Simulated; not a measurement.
# Zr3O: one candidate structure, part 3 of 4

Where does Zr3O go from the start given, Ni3Sn (D0_19) type (P6_3/mmc, No. 194)?

DFT PBE, scalar-relativistic, plane waves, PAW. The steps go on from the part before.

**4. Relaxing cell and atoms**

input.yaml

```yaml
crystal:
  lattice:
    - [5.8243483801, 0.0, 0.0]
    - [-2.91217419, 5.0440336576, 0.0]
    - [0.0, 0.0, 4.9909070186]
  atoms:
    - { symbol: Zr, position: [0.8308279992, 0.6616559984, 0.25] }
    - { symbol: Zr, position: [0.1691720008, 0.8308279992, 0.75] }
    - { symbol: Zr, position: [0.3383440016, 0.1691720008, 0.25] }
    - { symbol: Zr, position: [0.1691720008, 0.3383440016, 0.75] }
    - { symbol: Zr, position: [0.8308279992, 0.1691720008, 0.25] }
    - { symbol: Zr, position: [0.6616559984, 0.8308279992, 0.75] }
    - { symbol: O, position: [0.3333333333, 0.6666666667, 0.25] }
    - { symbol: O, position: [0.6666666667, 0.3333333333, 0.75] }
basis:
  ecutwfc: 420
kpoints:
  mp_grid: { grid: [6, 6, 8] }
hamiltonian:
  xc: pbe
scf:
  occupations: { method: gaussian, width: 0.1 }
output:
  forces: true
  stress: true
  eigenvalues: true
relax:
  adjacent_minimum: "off"
  f_tol: 0.01
  max_steps: 80
  cell: { stress_tol: 0.05 }
```

On the command line:

```bash
> dft run input.yaml --threads 1 --pin off --max-ram 2560MiB --backend cpu --events-out ev --progress --plain --runs-dir out
```

What it wrote:

```text
Warning: RAYON_NUM_THREADS=1 ignored (pool sized by the plan → 1); use --threads N
Engine: dft, aarch64-unknown-linux-gnu
Pseudopotentials: kind: paw
Pseudopotential: Zr, paw, valence charge 12, recommended cutoff 420 eV (normal), Zr.paw
Pseudopotential: O, paw, valence charge 6, recommended cutoff 420 eV (normal), O.paw
Functional definition: PBE
  parameter kappa = 0.804
  parameter beta = 0.06672455060314922
  exchange = pbe_x(kappa = kappa, mu = beta*pi^2/3)
  correlation = pbe_c(beta = beta)
Crystal: 8 atoms, lattice volume = 146.624 Å³
Basis set: ecut = 420 eV, 2837 PW (Γ), exchange–correlation on 80×80×72 points (8 copies of the dense FFT grid, shifted against one another)
Bands: 51, of which v1, the nominal top of the filled ones, is band 42 counted from 1 (41 counted from 0)
Symmetry: 24 space group operations
Space group: P63/mmc (ITA 194), of the structure as read, at distance tolerance 5.3e-5 Å
k-points: 35 of 288
Non-local potential: Zr, projectors of the file, l = 0: 3, l = 1: 2, l = 2: 2, l = 3: 2
Non-local potential: O, projectors of the file, l = 0: 2, l = 1: 2, l = 2: 1
PAW form: soft (Blöchl's): semilocal exchange-correlation on the pseudo side does not see the compensation charge
PAW one-centre angular grid: Zr, 590 points (default); XC on 64 Gauss nodes
PAW one-centre angular grid: O, 110 points (default); XC on 64 Gauss nodes
Initial density: superposition of atomic densities (neutral atoms: chi_scale 0, normalization atom), corrected by the library's trained network
Initial wavefunctions: pseudopotential atomic-orbital guess
Functional: x = pbe(κ = 0.804, μ = 0.2195149727645171), c = pbe(β = 0.06672455060314922)
SCF iter   1: F=—  HF=-26231.908980 eV  |F-HF|=—  |Δ(HF+E_count)|=         —  Δρ=7.59e-3  dr2=1.23e-1  ethr=1.77e-3  ⟨swp⟩=5.7  Hψ=6956  notcnv=0
preconditioner: auto → Kerker (q_TF=auto, 2.486 Å⁻¹)  [metal: Δε(μ)=0.001 eV  Ē_g=5.349 eV  σ=0.100 eV  W_gap=0.01  n_scr=26 (ndim 8)  ℏωp=18.4 eV  f_vac=0.000  D(μ)=11.27/eV (n_scr^D=130)]
SCF iter   2: F=—  HF=-26231.898243 eV  |F-HF|=—  |Δ(HF+E_count)|=   1.07e-2  Δρ=4.26e-3  dr2=3.70e-2  ethr=1.46e-4  ⟨swp⟩=1.0  Hψ=2065  notcnv=0
SCF iter   3: F=—  HF=-26231.893083 eV  |F-HF|=—  |Δ(HF+E_count)|=   5.16e-3  Δρ=1.01e-3  dr2=3.32e-3  ethr=4.40e-5  ⟨swp⟩=2.3  Hψ=2238  notcnv=0
SCF iter   4: F=—  HF=-26231.892706 eV  |F-HF|=—  |Δ(HF+E_count)|=   3.77e-4  Δρ=2.90e-4  dr2=1.14e-4  ethr=3.95e-6  ⟨swp⟩=2.0  Hψ=2207  notcnv=0
SCF iter   5: F=—  HF=-26231.892717 eV  |F-HF|=—  |Δ(HF+E_count)|=   1.07e-5  Δρ=5.64e-5  dr2=2.88e-6  ethr=1.35e-7  ⟨swp⟩=2.0  Hψ=2391  notcnv=0
SCF iter   6: F=—  HF=-26231.892679 eV  |F-HF|=—  |Δ(HF+E_count)|=   3.72e-5  Δρ=8.79e-6  dr2=1.25e-7  ethr=3.42e-9  ⟨swp⟩=2.0  Hψ=3140  notcnv=0
SCF iter   7: F=-26231.892679 eV  HF=-26231.892679 eV  |F-HF|=1.20e-10  |Δ(HF+E_count)|=   2.58e-9  Δρ=1.87e-6  dr2=4.67e-9  ethr=1.19e-10  ⟨swp⟩=9.7  Hψ=6163  notcnv=0
SCF 1 converged in 7 iterations: F = -26231.892679 eV  dr2 = 4.67e-9
relax step   1: F+E_penalty+E_count = -26231.89267929 eV  Δ(F+E_penalty+E_count) = +0.000e0 eV  max|allowed force component| = 2.136e-1 eV/Å  Δτ_max = 0.0000 Å  P = -0.182 GPa  Ω = 146.624 Å³  (7 SCF iters, dr2 threshold 1.00e-7 eV, accepted)
Crystal: 8 atoms, lattice volume = 146.102 Å³
Basis set: ecut = 420 eV, 2861 PW (Γ), exchange–correlation on 80×80×72 points (8 copies of the dense FFT grid, shifted against one another)
Initial density: handed on by an earlier stage of this run
Initial wavefunctions: those handed on with the density
iter 1 solved again at ethr=5.64e-4 eV; its pass at ethr=3.10e-3 eV (dr2=4.73e-1 eV) is discarded
SCF iter   1: F=—  HF=-26232.004419 eV  |F-HF|=—  |Δ(HF+E_count)|=         —  Δρ=1.03e-2  dr2=5.01e-1  ethr=5.64e-4  ⟨swp⟩=1.1  Hψ=8215  notcnv=0
preconditioner: auto → Kerker (q_TF=auto, 2.488 Å⁻¹)  [metal: Δε(μ)=0.010 eV  Ē_g=5.292 eV  σ=0.100 eV  W_gap=0.05  n_scr=28 (ndim 8)  ℏωp=18.4 eV  f_vac=0.000  D(μ)=9.97/eV (n_scr^D=94)]
SCF iter   2: F=—  HF=-26231.937417 eV  |F-HF|=—  |Δ(HF+E_count)|=   6.70e-2  Δρ=5.57e-3  dr2=1.63e-1  ethr=5.64e-4  ⟨swp⟩=1.4  Hψ=1808  notcnv=0
SCF iter   3: F=—  HF=-26231.903585 eV  |F-HF|=—  |Δ(HF+E_count)|=   3.38e-2  Δρ=7.43e-4  dr2=1.52e-3  ethr=1.94e-4  ⟨swp⟩=2.0  Hψ=2302  notcnv=0
SCF iter   4: F=—  HF=-26231.903078 eV  |F-HF|=—  |Δ(HF+E_count)|=   5.06e-4  Δρ=1.97e-4  dr2=6.40e-5  ethr=1.81e-6  ⟨swp⟩=2.0  Hψ=2552  notcnv=0  defer=1
SCF iter   5: F=—  HF=-26231.903007 eV  |F-HF|=—  |Δ(HF+E_count)|=   7.09e-5  Δρ=6.82e-5  dr2=4.68e-6  ethr=7.61e-8  ⟨swp⟩=2.0  Hψ=2301  notcnv=0  defer=1
SCF iter   6: F=-26231.903007 eV  HF=-26231.903007 eV  |F-HF|=1.29e-7  |Δ(HF+E_count)|=   3.89e-7  Δρ=1.63e-5  dr2=4.47e-7  ethr=9.52e-10  ⟨swp⟩=8.4  Hψ=6939  notcnv=0
SCF 2 converged in 6 iterations: F = -26231.903007 eV  dr2 = 4.47e-7
relax step   2: F+E_penalty+E_count = -26231.90300677 eV  Δ(F+E_penalty+E_count) = -1.033e-2 eV  max|allowed force component| = 4.896e-1 eV/Å  Δτ_max = 0.0451 Å  P = +0.737 GPa  Ω = 146.102 Å³  energy of the carried Pulay correction = +6.304e-4 eV  (6 SCF iters, dr2 threshold 8.00e-7 eV, accepted)
Crystal: 8 atoms, lattice volume = 147.391 Å³
Basis set: ecut = 420 eV, 2873 PW (Γ), exchange–correlation on 80×80×72 points (8 copies of the dense FFT grid, shifted against one another)
iter 1 solved again at ethr=2.69e-4 eV; its pass at ethr=3.10e-3 eV (dr2=2.26e-1 eV) is discarded
SCF iter   1: F=—  HF=-26231.983049 eV  |F-HF|=—  |Δ(HF+E_count)|=         —  Δρ=6.70e-3  dr2=2.24e-1  ethr=2.69e-4  ⟨swp⟩=1.0  Hψ=7466  notcnv=0
preconditioner: auto → Kerker (q_TF=auto, 2.484 Å⁻¹)  [metal: Δε(μ)=0.019 eV  Ē_g=5.296 eV  σ=0.100 eV  W_gap=0.11  n_scr=28 (ndim 8)  ℏωp=18.4 eV  f_vac=0.000  D(μ)=10.18/eV (n_scr^D=106)]
SCF iter   2: F=—  HF=-26231.953237 eV  |F-HF|=—  |Δ(HF+E_count)|=   2.98e-2  Δρ=3.41e-3  dr2=6.82e-2  ethr=2.67e-4  ⟨swp⟩=1.4  Hψ=1809  notcnv=0
SCF iter   3: F=—  HF=-26231.939651 eV  |F-HF|=—  |Δ(HF+E_count)|=   1.36e-2  Δρ=4.54e-4  dr2=8.85e-4  ethr=8.12e-5  ⟨swp⟩=2.0  Hψ=2205  notcnv=0
SCF iter   4: F=—  HF=-26231.939440 eV  |F-HF|=—  |Δ(HF+E_count)|=   2.12e-4  Δρ=2.26e-4  dr2=8.49e-5  ethr=1.05e-6  ⟨swp⟩=2.0  Hψ=2215  notcnv=0
SCF iter   5: F=—  HF=-26231.939354 eV  |F-HF|=—  |Δ(HF+E_count)|=   8.60e-5  Δρ=3.47e-5  dr2=2.24e-6  ethr=1.01e-7  ⟨swp⟩=2.0  Hψ=2421  notcnv=0
SCF iter   6: F=-26231.939354 eV  HF=-26231.939354 eV  |F-HF|=5.98e-9  |Δ(HF+E_count)|=   7.90e-8  Δρ=7.22e-6  dr2=7.12e-8  ethr=9.52e-10  ⟨swp⟩=7.1  Hψ=6638  notcnv=0
SCF 3 converged in 6 iterations: F = -26231.939354 eV  dr2 = 7.12e-8
relax step   3: F+E_penalty+E_count = -26231.93935365 eV  Δ(F+E_penalty+E_count) = -3.635e-2 eV  max|allowed force component| = 2.785e-4 eV/Å  Δτ_max = 0.0210 Å  P = -0.342 GPa  Ω = 147.391 Å³  energy of the carried Pulay correction = -9.229e-4 eV  (6 SCF iters, dr2 threshold 8.00e-7 eV, accepted)
[... 11 lines left out ...]
relax step   4: F+E_penalty+E_count = -26231.94090470 eV  Δ(F+E_penalty+E_count) = -1.551e-3 eV  max|allowed force component| = 7.369e-3 eV/Å  Δτ_max = 0.0006 Å  P = +0.044 GPa  Ω = 146.703 Å³  energy of the carried Pulay correction = -9.569e-5 eV  (6 SCF iters, dr2 threshold 4.05e-7 eV, accepted)
[... 11 lines left out ...]
relax step   5: F+E_penalty+E_count = -26231.94082178 eV  Δ(F+E_penalty+E_count) = +8.291e-5 eV  max|allowed force component| = 2.036e-3 eV/Å  Δτ_max = 0.0008 Å  P = -0.002 GPa  Ω = 146.801 Å³  energy of the carried Pulay correction = -2.138e-4 eV  (6 SCF iters, dr2 threshold 1.39e-8 eV, accepted)
[... 10 lines left out ...]
relax step   6: F+E_penalty+E_count = -26231.94318942 eV  Δ(F+E_penalty+E_count) = -2.368e-3 eV  max|allowed force component| = 1.731e-3 eV/Å  Δτ_max = 0.0000 Å  P = +0.020 GPa  Ω = 146.801 Å³  stress off target by 1.09e-1 GPa  SCF on the basis re-selected at this cell (its energy is not comparable with the rows above)  (6 SCF iters)
[... 12 lines left out ...]
relax step   7: F+E_penalty+E_count = -26231.94318025 eV  Δ(F+E_penalty+E_count) = +9.170e-6 eV  max|allowed force component| = 6.711e-4 eV/Å  Δτ_max = 0.0003 Å  P = -0.001 GPa  Ω = 146.852 Å³  energy of the carried Pulay correction = -8.301e-5 eV  (6 SCF iters, dr2 threshold 2.99e-8 eV, accepted)
iter 1 solved again at ethr=1.21e-7 eV; its pass at ethr=3.10e-3 eV (dr2=1.02e-4 eV) is discarded
SCF iter   1: F=—  HF=-26231.943254 eV  |F-HF|=—  |Δ(HF+E_count)|=         —  Δρ=1.72e-5  dr2=1.57e-8  ethr=1.21e-7  ⟨swp⟩=3.5  Hψ=12228  notcnv=0
eigensolver tolerance schedule: the retry pair's looser diagonalisation over-reported the residual by 6492.29 of it (diagonalisation noise at 0.34 of the residual, at the tolerance the schedule requests for it); recorded, not acted on — ethr = c·dr2/N_el stays at c = 1.0e-1
preconditioner: auto → Kerker (q_TF=auto, 2.486 Å⁻¹)  [metal: Δε(μ)=0.006 eV  Ē_g=5.294 eV  σ=0.100 eV  W_gap=0.03  n_scr=28 (ndim 8)  ℏωp=18.4 eV  f_vac=0.000  D(μ)=10.20/eV (n_scr^D=106)]
SCF iter   2: F=—  HF=-26231.943201 eV  |F-HF|=—  |Δ(HF+E_count)|=   5.36e-5  Δρ=8.84e-6  dr2=4.17e-9  ethr=1.86e-11  ⟨swp⟩=2.5  Hψ=3386  notcnv=0
SCF iter   3: F=—  HF=-26231.943201 eV  |F-HF|=—  |Δ(HF+E_count)|=   4.86e-7  Δρ=8.38e-7  dr2=2.17e-10  ethr=4.97e-12  ⟨swp⟩=2.0  Hψ=2412  notcnv=0
iter 4 did not close the SCF: its close was put off for the readings that it lacked (scf_convergence_deferred on its scf_iter line)
SCF iter   4: F=-26231.943201 eV  HF=-26231.943201 eV  |F-HF|=1.46e-11  |Δ(HF+E_count)|=   3.42e-9  Δρ=1.46e-7  dr2=2.01e-11  ethr=1.00e-12  ⟨swp⟩=1.7  Hψ=1837  notcnv=0
iter 5 did not close the SCF: its close was put off for the readings that it lacked (scf_convergence_deferred on its scf_iter line)
SCF iter   5: F=-26231.943201 eV  HF=-26231.943201 eV  |F-HF|=1.46e-11  |Δ(HF+E_count)|=  7.28e-12  Δρ=5.43e-8  dr2=3.81e-12  ethr=1.00e-12  ⟨swp⟩=1.0  Hψ=1785  notcnv=0
iter 6 did not close the SCF: its close was put off for the readings that it lacked (scf_convergence_deferred on its scf_iter line)
SCF iter   6: F=-26231.943201 eV  HF=-26231.943201 eV  |F-HF|=3.64e-12  |Δ(HF+E_count)|=  1.82e-11  Δρ=1.11e-8  dr2=2.18e-13  ethr=1.00e-12  ⟨swp⟩=1.0  Hψ=1785  notcnv=0
iter 7 did not close the SCF: its close was put off for the readings that it lacked (scf_convergence_deferred on its scf_iter line)
SCF iter   7: F=-26231.943201 eV  HF=-26231.943201 eV  |F-HF|=7.28e-12  |Δ(HF+E_count)|=  3.64e-12  Δρ=2.07e-9  dr2=5.29e-15  ethr=1.00e-12  ⟨swp⟩=1.0  Hψ=1785  notcnv=0
SCF iter   8: F=-26231.943201 eV  HF=-26231.943201 eV  |F-HF|=2.18e-11  |Δ(HF+E_count)|=  7.28e-12  Δρ=3.70e-10  dr2=1.91e-16  ethr=1.00e-12  ⟨swp⟩=2.1  Hψ=4059  notcnv=0
SCF 8 converged in 8 iterations: F = -26231.943201 eV  dr2 = 1.91e-16
relax step   8: F+E_penalty+E_count = -26231.94320136 eV  Δ(F+E_penalty+E_count) = -2.112e-5 eV  max|allowed force component| = 6.810e-4 eV/Å  Δτ_max = 0.0000 Å  P = -0.000 GPa  Ω = 146.852 Å³  stress off target by 9.72e-3 GPa  SCF on the basis re-selected at this cell (its energy is not comparable with the rows above)  (8 SCF iters)
basis re-selected at this cell: Δ(F+E_penalty+E_count) = -2.112e-5 eV, ΔP = +0.000 GPa vs the last step (what re-selecting the basis moved, of the pressure what is left beyond the Pulay correction that the steps carried, after the strain that the cell walked since its last selection, with what the two solves' SCF thresholds leave and, on support functions, any second-order correction that the steps lacked; it is no measure of the basis error at this ecutwfc). This SCF's stress stands 9.72e-3 GPa from its target on what of the cell is left free (relax.cell.stress_tol is 5.00e-2 GPa) and its largest allowed force component is 6.81e-4 eV/Å (relax.f_tol is 1.00e-2 eV/Å): within both
SCF converged after 8 iterations
Free energy (F): -26231.943201 eV
Harris-Foulkes:  -26231.943201 eV  (|F-HF|=2.18e-11)
Internal energy: -26231.892216 eV  (E = F + TS)
E sigma→0 (E₀):  -26231.917709 eV
Entropy (-TS):   -0.050986 eV (-6.373 meV/atom)
Fermi energy:    14.068785 eV
--- Per-component energies (eV) ---
  E_band       = -498.013649
  E_kinetic    = 2351.543625
  E_local      = -4177.703590  (includes V_loc(G=0)·N_el)
  E_nonlocal   = 589.270692
  E_hartree    = 1314.169488
  E_xc         = -1117.701641
  E_vxc        = -1334.548034  (∫ρ·V_xc dr)
  E_paw        = -18041.016279  (= ΣΔE_a)
  E_vpaw       = -554.919947  (= ΣTr[D̂ρ^β])
  E_aug_tail   = 0.004628  (compensation charges beyond the density's cutoff)
  E_ewald      = -7150.459140
  E_smearing   = -0.050986  (= −TS)
  E_closure    = -0.000000  (closes the sum)
  Σ components = -26231.943201   (vs F -26231.943201, Δ=0.00e0)
--- Forces (eV/Å), atoms counted from 1 ---
  atom   1  Zr     0.00000000     0.00068103     0.00000000
  atom   2  Zr    -0.00058979     0.00034051     0.00000000
  atom   3  Zr    -0.00058979    -0.00034051     0.00000000
  atom   4  Zr    -0.00000000    -0.00068103    -0.00000000
  atom   5  Zr     0.00058979    -0.00034051    -0.00000000
  atom   6  Zr     0.00058979     0.00034051    -0.00000000
  atom   7  O     -0.00000000     0.00000000    -0.00000000
  atom   8  O      0.00000000     0.00000000     0.00000000
  max |Σ_I F_I| component: 1.16e-17 eV/Å
--- Stress (GPa, compression-positive) ---
        0.004302       0.000000       0.000000
        0.000000       0.004302      -0.000000
       -0.000000      -0.000000      -0.009716
  P = ⅓ Tr σ = -0.0004 GPa (-0.004 kbar)
--- Band table (eV; the first three rows and the last of 35) ---
  k-point 0: bands = ["-34.5507", "-34.3888", "-34.2593", "-34.2593", "-34.1823", "-34.1823", "-13.5498", "-13.3245", "-13.0868", "-12.9505", "-12.9505", "-12.8689", "-12.8689", "-12.5663", "-12.5663", "-12.1754", "-12.0814", "-12.0814", "-12.0368", "-11.9116", "-11.7106", "-11.7106", "-11.7078", "-11.7078", "-3.7913", "-3.7363", "9.6126", "9.9445", "10.1263", "10.1263", "10.3146", "10.3146", "10.3597", "11.4830", "11.9923", "12.0521", "12.3281", "12.3281", "12.8665", "12.8665", "12.9959", "12.9959", "13.6992", "14.8968", "14.8968", "15.1392", "15.6340", "15.8931", "15.8931", "15.9710", "17.3410"]
  k-point 1: bands = ["-34.5446", "-34.3951", "-34.2564", "-34.2564", "-34.1852", "-34.1852", "-13.5445", "-13.3498", "-13.0322", "-12.9758", "-12.9758", "-12.8876", "-12.8876", "-12.5177", "-12.5177", "-12.1656", "-12.0829", "-12.0829", "-12.0761", "-11.9219", "-11.7104", "-11.7104", "-11.7085", "-11.7085", "-3.7859", "-3.7367", "9.6696", "9.6885", "10.1346", "10.1346", "10.3438", "10.3438", "10.7484", "11.2818", "12.0921", "12.1159", "12.3741", "12.3741", "12.4315", "12.4315", "13.3897", "13.3897", "13.8338", "14.5834", "14.5834", "14.6797", "15.7530", "16.0562", "16.0562", "16.1144", "17.5011"]
  k-point 2: bands = ["-34.5273", "-34.4129", "-34.2480", "-34.2480", "-34.1936", "-34.1936", "-13.5293", "-13.3951", "-13.0176", "-13.0176", "-12.9344", "-12.9344", "-12.9027", "-12.4100", "-12.4100", "-12.1868", "-12.1377", "-12.0939", "-12.0939", "-11.9512", "-11.7103", "-11.7103", "-11.7101", "-11.7101", "-3.7728", "-3.7381", "9.4338", "9.8290", "10.1650", "10.1650", "10.3992", "10.3992", "10.9962", "11.2376", "12.0948", "12.0948", "12.2058", "12.4349", "12.4907", "12.4907", "13.5895", "13.5895", "13.8523", "13.9418", "13.9418", "14.0529", "16.1047", "16.1686", "16.5882", "16.5882", "17.2484"]
  k-point 34: bands = ["-34.3494", "-34.3494", "-34.3454", "-34.3454", "-34.2213", "-34.2213", "-12.9281", "-12.9281", "-12.8989", "-12.8989", "-12.8844", "-12.8844", "-12.4605", "-12.4605", "-12.4406", "-12.4406", "-12.2731", "-12.2731", "-12.2179", "-12.2179", "-12.0623", "-12.0623", "-11.9013", "-11.9013", "-3.6730", "-3.6730", "9.3097", "9.3097", "9.6702", "9.6702", "10.0963", "10.0963", "12.0108", "12.0108", "13.3482", "13.3482", "13.3671", "13.3671", "13.6751", "13.6751", "14.3387", "14.3387", "14.3827", "14.3827", "14.6997", "14.6997", "15.0560", "15.0560", "16.0737", "16.0737", "16.6160"]
--- Relaxed structure (6 steps of the walk, 6 accepted, 2 SCFs on fresh bases) ---
  F+E_penalty+E_count = -26231.94320136 eV   max|allowed force component| = 6.810e-4 eV/Å   (the final SCF, on the basis selected at the relaxed cell)
  cell:  # Å, volume = 146.8519 Å³
    - [5.733904544755265, -2.8419439574647858e-11, 0.0]
    - [-2.866952272353021, 4.965706998647316, 0.0]
    - [0.0, 0.0, 5.157603822394854]
  atoms:
    - { symbol: Zr, position: [0.8332711219257152, 0.6665422438514302, 0.25] }
    - { symbol: Zr, position: [0.166728878074285, 0.833271121925715, 0.7499999999999999] }
    - { symbol: Zr, position: [0.3334577561485699, 0.16672887807428494, 0.25] }
    - { symbol: Zr, position: [0.16672887807428494, 0.3334577561485698, 0.7499999999999999] }
    - { symbol: Zr, position: [0.833271121925715, 0.16672887807428494, 0.25] }
    - { symbol: Zr, position: [0.6665422438514301, 0.833271121925715, 0.7499999999999999] }
    - { symbol: O, position: [0.3333333333333333, 0.6666666666666666, 0.25] }
    - { symbol: O, position: [0.6666666666666667, 0.3333333333333333, 0.7499999999999999] }
```

Wall time 2 min (1 thread of Arm Neoverse V2, shared host); peak memory 0.5 GiB.

The steps of the relaxation:

```csv
step,energy from step 1 (eV/cell),largest force component (eV/Å),pressure (GPa),volume (Å³)
1,0.0000,0.2136,-0.18,146.62
2,-0.0103,0.4896,0.74,146.10
3,-0.0467,0.0003,-0.34,147.39
4,-0.0482,0.0074,0.04,146.70
5,-0.0481,0.0020,0.00,146.80
6,-0.0505,0.0017,0.02,146.80
7,-0.0505,0.0007,0.00,146.85
8,-0.0505,0.0007,0.00,146.85
```

Step 1 is the start. Steps 6, 8 each repeat the geometry before them on a plane-wave basis chosen anew, so the energy can jump there without any move.

|  | before | after | change |
| --- | --- | --- | --- |
| a (Å) | 5.824 | 5.734 | -1.6 % |
| b (Å) | 5.824 | 5.734 | -1.6 % |
| c (Å) | 4.991 | 5.158 | +3.3 % |
| volume (Å³/atom) | 18.33 | 18.36 | +0.2 % |
| shortest distance (Å) | 2.868 | 2.866 | -0.1 % |
| space group (0.01 Å) | P6_3/mmc | P6_3/mmc | same |

Forces and stress were held to the start's 24 operations: a distortion of lower symmetry was not tested.

**5. Changed: mp_grid.grid [8, 8, 10]**

input.yaml

```yaml
crystal:
  lattice:
    - [5.7339045448, 0.0, 0.0]
    - [-2.8669522724, 4.9657069986, 0.0]
    - [0.0, 0.0, 5.1576038224]
  atoms:
    - { symbol: Zr, position: [0.8332711219, 0.6665422439, 0.25] }
    - { symbol: Zr, position: [0.1667288781, 0.8332711219, 0.75] }
    - { symbol: Zr, position: [0.3334577561, 0.1667288781, 0.25] }
    - { symbol: Zr, position: [0.1667288781, 0.3334577561, 0.75] }
    - { symbol: Zr, position: [0.8332711219, 0.1667288781, 0.25] }
    - { symbol: Zr, position: [0.6665422439, 0.8332711219, 0.75] }
    - { symbol: O, position: [0.3333333333, 0.6666666667, 0.25] }
    - { symbol: O, position: [0.6666666667, 0.3333333333, 0.75] }
basis:
  ecutwfc: 420
kpoints:
  mp_grid: { grid: [8, 8, 10] }
hamiltonian:
  xc: pbe
scf:
  occupations: { method: gaussian, width: 0.1 }
output:
  forces: true
  eigenvalues: true
  stress: true
```

On the command line:

```bash
> dft run input.yaml --threads 1 --pin off --max-ram 2560MiB --backend cpu --events-out ev --progress --plain --runs-dir out
```

What it wrote (excerpt; [...] marks lines left out):

```text
Warning: RAYON_NUM_THREADS=1 ignored (pool sized by the plan → 1); use --threads N
[...]
[... 4 set-up lines as earlier in the session ...]
[...]
Crystal: 8 atoms, lattice volume = 146.852 Å³
[...]
  atom   5  Zr     0.00026221    -0.00015139     0.00000000
  atom   6  Zr     0.00026221     0.00015139     0.00000000
  atom   7  O      0.00000000     0.00000000     0.00000000
  atom   8  O     -0.00000000     0.00000000     0.00000000
[...]
--- Stress (GPa, compression-positive) ---
        0.058765       0.000000       0.000000
       -0.000000       0.058765       0.000000
        0.000000       0.000000      -0.271215
  P = ⅓ Tr σ = -0.0512 GPa (-0.512 kbar)
--- Band table (eV; the first three rows and the last of 60) ---
[...]
```

Wall time 22 s (1 thread of Arm Neoverse V2, shared host); peak memory 0.58 GiB.

```
    run     ending  energy change  pressure (GPa)  gap (eV)  force (eV/Å)  cycles   time
 step 4  converged              0             0.0      0.00          0.00       -  2 min
variant  converged  -0.5 meV/atom            -0.1      0.00          0.00       7   22 s
```

Changing the k-point mesh hardly moves the energy: -0.5 meV/atom.

[end of part 3 of 4]
